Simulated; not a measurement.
**SrBr2: one candidate of a structure search**

The task: take a trial cell of SrBr2 to zero force and stress.

Computed with an electronic-structure code (DFT PBE, scalar-relativistic, plane waves, PAW, unless a step's input says otherwise).

## 1. Starting point

The structure is tetragonal, space group I4/mmm (No. 139). Conventional cell: a = 4.210 Å, b = 4.210 Å, c = 10.506 Å, α = 90.00°, β = 90.00°, γ = 90.00°. Sr (site symmetry 4/mmm) is surrounded by 10 Br at 3.42 to 3.49 Å. Br (site symmetry 4mm) has 5 Br at 3.38 to 3.66 Å and 5 Sr at 3.42 to 3.49 Å as nearest neighbours.

As a file:

```cif
data_structure
_symmetry_space_group_name_H-M 'I4/mmm'
_symmetry_Int_Tables_number 139
_cell_length_a 4.2098
_cell_length_b 4.2098
_cell_length_c 10.5057
_cell_angle_alpha 90.000
_cell_angle_beta 90.000
_cell_angle_gamma 90.000
_cell_volume 186.19
loop_
_atom_site_label
_atom_site_type_symbol
_atom_site_symmetry_multiplicity
_atom_site_Wyckoff_symbol
_atom_site_fract_x
_atom_site_fract_y
_atom_site_fract_z
_atom_site_occupancy
Sr1 Sr 2 a 0.00000 0.00000 0.00000 1
Br1 Br 4 e 0.00000 0.00000 0.32600 1
```

Recipe of the guess: species swapped into a database cell of HoAg2 (I4/mmm, No. 139), with Sr on the Ho sites and Br on the Ag sites. The dimensions are guesses.

## 2. A first look at the guess

Contents of input.yaml:

```yaml
crystal:
  lattice:
    - [-2.10492338, 2.10492338, 5.25284252]
    - [2.10492338, -2.10492338, 5.25284252]
    - [2.10492338, 2.10492338, -5.25284252]
  atoms:
    - { symbol: Sr, position: [0.0, 0.0, 0.0] }
    - { symbol: Br, position: [0.32600001, 0.32600001, 0.0] }
    - { symbol: Br, position: [0.67399999, 0.67399999, 0.0] }
basis:
  ecutwfc: 420
kpoints:
  mp_grid: { grid: [6, 6, 6] }
hamiltonian:
  xc: pbe
scf:
  occupations: { method: gaussian, width: 0.1 }
  lower_state_search: "off"
output:
  forces: true
  stress: true
  eigenvalues: true
```

Launch:

```bash
> dft run input.yaml --threads 1 --pin off --max-ram 2048MiB --backend cpu --events-out ev --progress --plain --runs-dir out
```

What it wrote:

```text
Warning: RAYON_NUM_THREADS=1 ignored (pool sized by the plan → 1); use --threads N
basis.fft_grid_basis auto: the FFT boxes are laid along the combinations [[1, 0, 1], [0, 1, 1], [0, 0, 1]] of the cell's own vectors, 4.210, 4.210 and 6.038 Å long. The dense box has 30×30×45 points. Along the cell's own vectors, as sized, it would have 45×45×45, 2.25 times as many. Of the 16 symmetry operations that the crystal satisfies within crystal.symmetry.tolerance (time reversal apart; of a slab, those that keep its plane) the dense box along the cell's own vectors carries 16, and the one as laid loses 12 of those. basis.fft_grid_basis: typed keeps the cell's own vectors: state it where this run's energies or levels are differenced outside the engine with another run's, or held beside a run that keeps those vectors.
Engine: dft, aarch64-unknown-linux-gnu
Pseudopotentials: kind: paw
Pseudopotential: Sr, paw, valence charge 10, recommended cutoff 420 eV (normal), Sr.paw
Pseudopotential: Br, paw, valence charge 7, recommended cutoff 420 eV (normal), Br.paw
Functional definition: PBE
  parameter kappa = 0.804
  parameter beta = 0.06672455060314922
  exchange = pbe_x(kappa = kappa, mu = beta*pi^2/3)
  correlation = pbe_c(beta = beta)
Crystal: 3 atoms, lattice volume = 93.095 Å³
Basis set: ecut = 420 eV, 1805 PW (Γ), FFT grids on a1+a3, a2+a3, a3, exchange–correlation on 60×60×90 points (8 copies of the dense FFT grid, shifted against one another)
Bands: 16, of which v1, the nominal top of the filled ones, is band 12 counted from 1 (11 counted from 0)
Symmetry: 16 space group operations
Space group: I4/mmm (ITA 139), of the structure as read, at distance tolerance 4.5e-5 Å
k-points: 30 of 216
Non-local potential: Sr, projectors of the file, l = 0: 3, l = 1: 2, l = 2: 2
Non-local potential: Br, projectors of the file, l = 0: 2, l = 1: 2, l = 2: 2
PAW form: soft (Blöchl's): semilocal exchange-correlation on the pseudo side does not see the compensation charge
PAW one-centre angular grid: Sr, 110 points (default); XC on 64 Gauss nodes
PAW one-centre angular grid: Br, 110 points (default); XC on 64 Gauss nodes
Initial density: superposition of atomic densities (neutral atoms: chi_scale 0, normalization atom), corrected by the library's trained network
Initial wavefunctions: pseudopotential atomic-orbital guess
Functional: x = pbe(κ = 0.804, μ = 0.2195149727645171), c = pbe(β = 0.06672455060314922)
SCF iter   1: F=—  HF=-9115.976907 eV  |F-HF|=—  |Δ(HF+E_count)|=         —  Δρ=8.45e-4  dr2=8.08e-4  ethr=1.77e-3  ⟨swp⟩=9.8  Hψ=3407  notcnv=0
preconditioner: auto → none  [insulator: Δε(μ)=2.858 eV  Ē_g=12.808 eV  σ=0.100 eV  W_gap=1.00  n_scr=14 (ndim 8)  ℏωp=18.1 eV  f_vac=0.000  D(μ)=0.00/eV (n_scr^D=0)  ε∞_Penn≈3.0]
SCF iter   2: F=—  HF=-9115.978825 eV  |F-HF|=—  |Δ(HF+E_count)|=   1.92e-3  Δρ=3.66e-4  dr2=8.21e-5  ethr=3.37e-6  ⟨swp⟩=3.2  Hψ=1243  notcnv=0
SCF iter   3: F=—  HF=-9115.978986 eV  |F-HF|=—  |Δ(HF+E_count)|=   1.61e-4  Δρ=1.85e-4  dr2=2.07e-5  ethr=3.42e-7  ⟨swp⟩=2.1  Hψ=679  notcnv=0
SCF iter   4: F=—  HF=-9115.979061 eV  |F-HF|=—  |Δ(HF+E_count)|=   7.50e-5  Δρ=5.05e-5  dr2=1.99e-6  ethr=8.63e-8  ⟨swp⟩=2.0  Hψ=777  notcnv=0
iter 5 did not close the SCF: its close was put off for the readings that it lacked (scf_convergence_deferred on its scf_iter line)
SCF iter   5: F=-9115.979066 eV  HF=-9115.979066 eV  |F-HF|=9.31e-8  |Δ(HF+E_count)|=   5.71e-6  Δρ=8.82e-6  dr2=4.63e-8  ethr=8.29e-9  ⟨swp⟩=2.0  Hψ=776  notcnv=0
SCF iter   6: F=-9115.979066 eV  HF=-9115.979066 eV  |F-HF|=2.16e-9  |Δ(HF+E_count)|=   1.09e-7  Δρ=1.35e-6  dr2=1.41e-9  ethr=1.93e-10  ⟨swp⟩=5.4  Hψ=2754  notcnv=0
SCF 1 converged in 6 iterations: F = -9115.979066 eV  dr2 = 1.41e-9
SCF converged after 6 iterations
Free energy (F): -9115.979066 eV
Harris-Foulkes:  -9115.979066 eV  (|F-HF|=2.16e-9)
Internal energy: -9115.979066 eV  (E = F + TS)
E sigma→0 (E₀):  -9115.979066 eV
Fermi energy:    6.123602 eV
--- Per-component energies (eV) ---
  E_band       = -130.594352
  E_kinetic    = 509.265198
  E_local      = -1025.294574  (includes V_loc(G=0)·N_el)
  E_nonlocal   = 342.002611
  E_hartree    = 238.090250
  E_xc         = -702.021971
  E_vxc        = -368.828712  (∫ρ·V_xc dr)
  E_paw        = -7187.952230  (= ΣΔE_a)
  E_vpaw       = -63.919323  (= ΣTr[D̂ρ^β])
  E_aug_tail   = -0.000001  (compensation charges beyond the density's cutoff)
  E_ewald      = -1290.068349
  E_smearing   = -0.000000  (= −TS)
  E_closure    = 0.000000  (closes the sum)
  Σ components = -9115.979066   (vs F -9115.979066, Δ=0.00e0)
--- Forces (eV/Å), atoms counted from 1 ---
  atom   1  Sr    -0.00000000     0.00000000     0.00000000
  atom   2  Br     0.00000000    -0.00000000     1.36822916
  atom   3  Br    -0.00000000     0.00000000    -1.36822916
  max |Σ_I F_I| component: 4.44e-16 eV/Å
--- Stress (GPa, compression-positive) ---
       -0.090462      -0.000000      -0.000000
       -0.000000      -0.090462      -0.000000
        0.000000       0.000000      -4.420822
  P = ⅓ Tr σ = -1.5339 GPa (-15.339 kbar)
--- Band table (eV; the first three rows and the last of 30) ---
  k-point 0: bands = ["-30.2340", "-12.1526", "-12.1526", "-12.1264", "-9.2238", "-8.0755", "1.8500", "2.8037", "2.8037", "3.7474", "4.4667", "4.4667", "7.5520", "7.8505", "10.5818", "10.9481"]
  k-point 1: bands = ["-30.2312", "-12.1919", "-12.1779", "-12.1178", "-9.0535", "-8.1758", "1.9377", "2.4297", "2.8073", "3.4565", "4.2492", "4.2578", "8.5360", "8.5947", "10.2582", "10.3724"]
  k-point 2: bands = ["-30.2258", "-12.2424", "-12.2284", "-12.1066", "-8.7405", "-8.3477", "1.6408", "1.8171", "2.7440", "3.0739", "3.9855", "4.6904", "9.1624", "9.6504", "9.6949", "10.0469"]
  k-point 29: bands = ["-30.2338", "-12.1805", "-12.1537", "-12.1537", "-8.9622", "-8.2848", "2.0537", "2.7939", "2.7939", "3.4367", "4.6284", "4.6284", "7.5769", "8.4698", "10.2305", "10.6483"]
```

Wall time 2.3 s (1 thread of Arm Neoverse V2, shared host); peak memory 0.33 GiB.

The probe gives pressure -1.5 GPa, largest force 1.37 eV/Å, gap on this mesh 2.86 eV. A cheap, loose relaxation comes first.

(Continued in part 2 of 3.)
